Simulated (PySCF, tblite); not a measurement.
# C₅H₉BrSSi: geometry, infrared bands and NMR shifts

What infrared bands and NMR shifts should C₅H₉BrSSi (`C#C[C@@H](C)CS[SiH2]Br`) show?

The runs use tblite 0.8.0 and PySCF 2.14.0, with density-fitted response routines of our own; the level of theory stands in each step. All values are computed, except where a source is named. Atoms count from 0, in the outputs and in this text.

## 1. The molecule as given

17 atoms, charge 0, multiplicity 1; geometry from: force field or distance geometry start.

Bonds of the start (Å): C0–C1 1.18, C1–C2 1.50, C2–C3 1.52, C2–C4 1.53, C4–S5 1.82, S5–Si6 2.15, Si6–Br7 2.20, C0–H8 1.07, C2–H9 1.10, C3–H10 1.10, C3–H11 1.09, C3–H12 1.11, C4–H13 1.11, C4–H14 1.11, Si6–H15 1.49, Si6–H16 1.48.

## 2. Geometry optimisation with GFN2-xTB

Job settings and geometry (Å):

```
{"job": {"kind": "relax", "xc": "GFN2-xTB", "basis": "xTB"}, "charge": 0, "multiplicity": 1}
C     -2.776900     1.458200    -1.115800
C     -2.061600     0.902900    -0.353500
C     -1.150800     0.203100     0.614200
C     -1.631000    -1.232000     0.780800
C      0.291200     0.299500     0.114200
S      1.502400    -0.289600     1.330900
Si     3.388500     0.005200     0.337700
Br     3.516500    -1.378700    -1.371900
H     -3.430900     1.955400    -1.796200
H     -1.245600     0.719500     1.582100
H     -2.685900    -1.274100     1.092000
H     -1.544700    -1.809200    -0.143200
H     -1.057800    -1.759400     1.568800
H      0.408300    -0.275900    -0.822200
H      0.528500     1.354300    -0.126400
H      4.489600    -0.273000     1.304300
H      3.453200     1.405900    -0.140200
```

Launch:

```console
$ OMP_NUM_THREADS=1 python probes_run.py task.json out
```

One launch serves the whole session: the jobs run in the order shown.

What it wrote:

```text
step      E/eV     max force
  0    -662.64769    2.776
  1    -662.57986    6.065
  2    -662.74349    0.441
  3    -662.75446    0.299
  4    -662.76506    0.423
  5    -662.77158    0.269
  6    -662.77980    0.209
  7    -662.78467    0.159
  8    -662.78807    0.136
  9    -662.79069    0.134
 10    -662.79328    0.130
 11    -662.79553    0.133
 12    -662.79744    0.122
 13    -662.79922    0.113
 14    -662.80093    0.107
 15    -662.80224    0.086
 16    -662.80301    0.074
 17    -662.80347    0.065
 18    -662.80386    0.050
 19    -662.80421    0.048
 20    -662.80450    0.047
 21    -662.80479    0.057
 22    -662.80513    0.055
 23    -662.80554    0.056
 24    -662.80593    0.042
 25    -662.80625    0.049
 26    -662.80655    0.048
 27    -662.80690    0.056
 28    -662.80729    0.057
 29    -662.80762    0.036
 30    -662.80786    0.035
 31    -662.80804    0.035
 32    -662.80822    0.039
 33    -662.80841    0.034
 34    -662.80860    0.039
 35    -662.80879    0.049
 36    -662.80899    0.044
 37    -662.80920    0.037
 38    -662.80941    0.034
 39    -662.80963    0.047
 40    -662.80990    0.061
 41    -662.81020    0.053
 42    -662.81048    0.041
 43    -662.81068    0.032
 44    -662.81082    0.029
 45    -662.81092    0.029
 46    -662.81101    0.025
 47    -662.81109    0.021
 48    -662.81117    0.023
 49    -662.81126    0.027
 50    -662.81134    0.026
 51    -662.81142    0.024
 52    -662.81149    0.024
 53    -662.81158    0.027
 54    -662.81168    0.028
 55    -662.81179    0.029
 56    -662.81187    0.021
 57    -662.81194    0.020
 58    -662.81201    0.021
 59    -662.81208    0.025
 60    -662.81213    0.017
 61    -662.81216    0.009
```

Along the way: (not every step is listed) (the energy doesn't fall at every step)

| step | energy from step 0 (eV) | largest force (eV/Å) |
| --- | --- | --- |
| 0 | 0.0000 | 2.7756 |
| 1 | 0.0678 | 6.0646 |
| 2 | -0.0958 | 0.4413 |
| 3 | -0.1068 | 0.2990 |
| 4 | -0.1174 | 0.4233 |
| 5 | -0.1239 | 0.2687 |
| 6 | -0.1321 | 0.2086 |
| 7 | -0.1370 | 0.1587 |
| 8 | -0.1404 | 0.1355 |
| 12 | -0.1498 | 0.1215 |
| 16 | -0.1553 | 0.0739 |
| 20 | -0.1568 | 0.0467 |
| 24 | -0.1582 | 0.0422 |
| 28 | -0.1596 | 0.0567 |
| 32 | -0.1605 | 0.0391 |
| 36 | -0.1613 | 0.0436 |
| 40 | -0.1622 | 0.0614 |
| 44 | -0.1631 | 0.0289 |
| 48 | -0.1635 | 0.0229 |
| 52 | -0.1638 | 0.0240 |
| 56 | -0.1642 | 0.0208 |
| 57 | -0.1643 | 0.0196 |
| 58 | -0.1643 | 0.0214 |
| 59 | -0.1644 | 0.0248 |
| 60 | -0.1644 | 0.0167 |
| 61 | -0.1645 | 0.0094 |

Close pairs (by a distance rule), those that changed most:

| bond | before (Å) | after (Å) | change (Å) |
| --- | --- | --- | --- |
| C1–C2 | 1.502 | 1.453 | -0.049 |
| Si6–H15 | 1.491 | 1.444 | -0.048 |
| Si6–H16 | 1.481 | 1.452 | -0.030 |
| C4–S5 | 1.815 | 1.837 | +0.021 |
| C3–H12 | 1.108 | 1.088 | -0.020 |
| S5–Si6 | 2.152 | 2.132 | -0.020 |
| C0–H8 | 1.067 | 1.049 | -0.018 |
| C4–H14 | 1.108 | 1.091 | -0.016 |

The final coordinates are the input of the step that follows.

## 3. Vibrational analysis with GFN2-xTB

Job settings and geometry (Å):

```
{"job": {"kind": "ir", "xc": "GFN2-xTB", "basis": "xTB"}, "charge": 0, "multiplicity": 1}
C     -2.719903     1.437479    -1.140389
C     -2.023239     0.885841    -0.339425
C     -1.155845     0.209477     0.610520
C     -1.581804    -1.248737     0.783255
C      0.283216     0.316908     0.104983
S      1.462165    -0.160996     1.429530
Si     3.309275     0.042630     0.384921
Br     3.314195    -1.255750    -1.413592
H     -3.342916     1.921323    -1.831733
H     -1.227251     0.725516     1.576198
H     -2.593220    -1.301964     1.178403
H     -1.555024    -1.765059    -0.174369
H     -0.909980    -1.751246     1.475483
H      0.433709    -0.344992    -0.749346
H      0.508066     1.344839    -0.183737
H      4.335059    -0.432382     1.282599
H      3.456499     1.389144    -0.137630
```

What it wrote:

```text
mode    cm-1     km/mol
  1      18.0      0.67
  2      28.5      4.26
  3      72.4      2.00
  4      85.4      6.35
  5     124.4      7.47
  6     169.0      1.92
  7     187.1      1.88
  8     205.0      1.06
  9     258.9      1.96
 10     357.8      2.98
 11     407.5     13.99
 12     437.7     13.02
 13     466.8     51.69
 14     479.2     14.61
 15     543.5     39.53
 16     599.6     20.01
 17     657.1      9.03
 18     667.1     16.31
 19     704.8    551.05
 20     730.8    267.95
 21     753.4     48.80
 22     842.9      2.33
 23     880.3      2.76
 24     963.1     11.41
 25    1045.3      2.15
 26    1087.8      1.02
 27    1128.6      6.51
 28    1198.5      1.86
 29    1227.1      7.98
 30    1294.1      1.63
 31    1298.3      1.38
 32    1408.3      8.76
 33    1442.8      3.31
 34    1489.5      4.83
 35    1495.4      5.00
 36    2292.4      7.56
 37    2351.7    190.98
 38    2433.2    184.94
 39    2911.8     15.73
 40    2968.2     15.10
 41    2974.0     15.32
 42    3034.9     23.71
 43    3039.3     34.84
 44    3047.1     20.60
 45    3397.5      4.84
```

Which atoms move in the most intense modes:

| cm⁻¹ | km/mol | atoms |
| --- | --- | --- |
| 467 | 51.7 | H15 29 %, H16 25 %, C1 16 %, Si6 13 % |
| 544 | 39.5 | S5 43 %, Si6 40 %, H15 13 % |
| 705 | 551.0 | H16 54 %, H15 28 % |
| 731 | 267.9 | H16 49 %, H15 37 % |
| 753 | 48.8 | C4 48 %, S5 16 %, H15 13 % |
| 2352 | 191.0 | H16 97 % |
| 2433 | 184.9 | H15 97 % |
| 3039 | 34.8 | H12 87 % |

## 4. NMR shieldings: PBE0/pcSseg-1

Settings changed since step 3:

```diff
@@ -1,2 +1,2 @@
-{"job": {"kind": "ir", "xc": "GFN2-xTB", "basis": "xTB"}, "charge": 0, "multiplicity": 1}
+{"job": {"kind": "nmr", "xc": "PBE0", "basis": "pcSseg-1"}, "charge": 0, "multiplicity": 1}
 C     -2.719903     1.437479    -1.140389
```

Method: GIAO PBE0/pcSseg-1 NMR shielding, non-relativistic, gas phase.

What it wrote:

```text
coarse grid: 68208 points
cycle   1  E = -3456.6045509681  dE = -3.618e-01  |g| = 7.849e-01  |ddm| = 4.001e+00
cycle   2  E = -3456.6129821246  dE = -8.431e-03  |g| = 4.943e-01  |ddm| = 1.056e+00
cycle   3  E = -3456.6559705451  dE = -4.299e-02  |g| = 1.352e-01  |ddm| = 6.367e-01
cycle   4  E = -3456.6606280606  dE = -4.658e-03  |g| = 4.178e-02  |ddm| = 1.935e-01
cycle   5  E = -3456.6609366922  dE = -3.086e-04  |g| = 1.756e-02  |ddm| = 4.614e-02
cycle   6  E = -3456.6610090370  dE = -7.234e-05  |g| = 4.189e-03  |ddm| = 1.559e-02
cycle   7  E = -3456.6610135153  dE = -4.478e-06  |g| = 7.156e-04  |ddm| = 5.062e-03
final grid: 141136 points
cycle   8  E = -3456.6610520110  dE =  2.650e-08  |g| = 8.805e-04  |ddm| = 2.568e-03
cycle   9  E = -3456.6610517382  dE =  2.728e-07  |g| = 1.356e-03  |ddm| = 2.305e-03
cycle  10  E = -3456.6610521870  dE = -4.489e-07  |g| = 2.792e-04  |ddm| = 1.428e-03
cycle  11  E = -3456.6610522060  dE = -1.896e-08  |g| = 2.967e-05  |ddm| = 2.137e-04
cycle  12  E = -3456.6610522062  dE = -2.110e-10  |g| = 6.947e-06  |ddm| = 4.367e-05
converged SCF energy = -3456.6610522062

GIAO shielding tensors (ppm)
atom      isotropic    diamagn.    paramagn.     s11        s22        s33       span
  0 C      109.549     258.104    -148.555     39.332     44.208    245.107    205.775
  1 C       95.289     261.095    -165.806    -12.480     -1.209    299.555    312.035
  2 C      158.062     244.169     -86.107    147.503    154.102    172.583     25.080
  3 C      165.291     246.010     -80.718    151.526    159.158    185.191     33.665
  4 C      146.425     253.846    -107.421    124.030    150.243    165.003     40.973
  5 S      609.418    1058.502    -449.084    501.018    607.178    720.057    219.039
  6 Si     350.186     877.535    -527.350    270.964    385.368    394.225    123.261
  7 Br    2665.588    3126.008    -460.420   2357.766   2784.578   2854.419    496.653
  8 H       30.067      34.430      -4.363     24.768     24.976     40.457     15.689
  9 H       29.080      28.974       0.105     24.534     28.882     33.823      9.289
 10 H       30.256      27.844       2.411     25.765     27.465     37.538     11.773
 11 H       30.729      29.518       1.211     27.402     28.984     35.802      8.400
 12 H       29.911      29.515       0.396     23.880     31.030     34.824     10.945
 13 H       29.009      33.719      -4.711     22.367     31.269     33.390     11.023
 14 H       28.828      33.470      -4.642     22.451     29.984     34.048     11.596
 15 H       26.085      26.536      -0.451     20.772     24.428     33.055     12.283
 16 H       25.735      27.807      -2.072     20.162     24.722     32.322     12.160
```

Run time: 53 s. Hardware: 1 thread of Arm Neoverse V1, shared host; peak memory 0.94 GiB.

The references, computed at this level on geometries of the same kind, shield at (ppm): 1H TMS 31.72, 13C TMS 186.9, 29Si TMS 349.2, 33S CS2 504, 79Br HBr 2622. Their shielding less the atom's gives the shift. The references are single molecules in the gas phase. Atoms listed in one row are averaged.

| atoms | environment | σ (ppm) | δ (ppm) | δ scaled to CDCl3 |
| --- | --- | --- | --- | --- |
| C1 | alkyne carbon | 95.3 | 91.6 | 87.5 |
| C0 | terminal alkyne carbon | 109.5 | 77.4 | 73.6 |
| C4 | sp3 CH2 bonded to S | 146.4 | 40.5 | 33.2 |
| C2 | propargylic sp3 CH | 158.1 | 28.9 | 26.3 |
| C3 | methyl carbon | 165.3 | 21.6 | 19.2 |
| H16 | hydrogen on a silicon bonded to Br, S | 25.74 | 5.98 | – |
| H15 | hydrogen on a silicon bonded to Br, S | 26.09 | 5.63 | – |
| H14 | hydrogen on an sp3 CH2 bonded to S | 28.83 | 2.89 | 2.83 |
| H13 | hydrogen on an sp3 CH2 bonded to S | 29.01 | 2.71 | 2.66 |
| H9 | hydrogen on a propargylic sp3 CH | 29.08 | 2.64 | 2.59 |
| H8 | hydrogen on a terminal alkyne carbon | 30.07 | 1.65 | 1.66 |
| H10, H11, H12 | hydrogen on a methyl carbon | 30.30 | 1.42 | 1.44 |
| S5 | sulfur bonded to C, Si | 609 | -106 | – |
| Si6 | silicon bonded to Br, S, 2 H | 350.2 | -1.0 | – |
| Br7 | bromine bonded to Si | 2666 | -44 | – |

The scaled column applies a straight-line fit of computed shieldings to shifts measured in CDCl3, with any fitted terms for Cl, Br or S neighbours (root-mean-square error 0.16 ppm for H, 1.9 ppm for C).

The run also stored atomic charges by several schemes (e):

| atoms | Mulliken | IAO | Hirshfeld | ESP fit |
| --- | --- | --- | --- | --- |
| C0 | -0.39 | -0.25 | -0.12 | -0.32 |
| C1 | 0.31 | -0.03 | -0.03 | -0.30 |
| C2 | -0.31 | -0.11 | -0.01 | 0.68 |
| C3 | -0.19 | -0.41 | -0.11 | -0.51 |
| C4 | -0.32 | -0.32 | -0.06 | -0.58 |
| S5 | -0.26 | -0.18 | -0.07 | -0.19 |
| Si6 | 0.68 | 0.65 | 0.30 | 0.13 |
| Br7 | -0.36 | -0.27 | -0.11 | -0.13 |

Mayer bond orders: C0–C1 2.52, C1–C2 1.02, C2–C3 1.03, C2–C4 0.99, C4–S5 0.99, S5–Si6 1.01, Si6–Br7 0.92.

## 5. Summary of results

```
                                                              quantity                                         value
                             strongest single infrared mode (GFN2-xTB)                          705 cm⁻¹, 551 km/mol
                                          zero-point energy (GFN2-xTB)                                 76.1 kcal/mol
                                13C shifts against TMS (PBE0/pcSseg-1)              91.6, 77.4, 40.5, 28.9, 21.6 ppm
1H shifts against TMS (PBE0/pcSseg-1, means over atoms taken as alike)  5.98, 5.63, 2.89, 2.71, 2.64, 1.65, 1.42 ppm
                                33S shifts against CS2 (PBE0/pcSseg-1)                                      -106 ppm
                               29Si shifts against TMS (PBE0/pcSseg-1)                                      -1.0 ppm
                               79Br shifts against HBr (PBE0/pcSseg-1)                                       -44 ppm
```

In words: Relaxing lowered the energy by 0.164 eV in 61 steps; the close pair that moved most is C1–C2, from 1.502 to 1.453 Å. No mode is imaginary among the 45: a minimum at this level. The strongest single mode, at 705 cm⁻¹, moves mainly H16 and H15. Unscaled tight-binding wavenumbers are off by several per cent, some by more. Its intensities can rank the bands wrongly. At PBE0/pcSseg-1: The largest span, 497 ppm, is at Br7, where the paramagnetic term is -460 ppm. Spin-orbit coupling is left out, which matters for shieldings and couplings at and beside the heavy atoms.
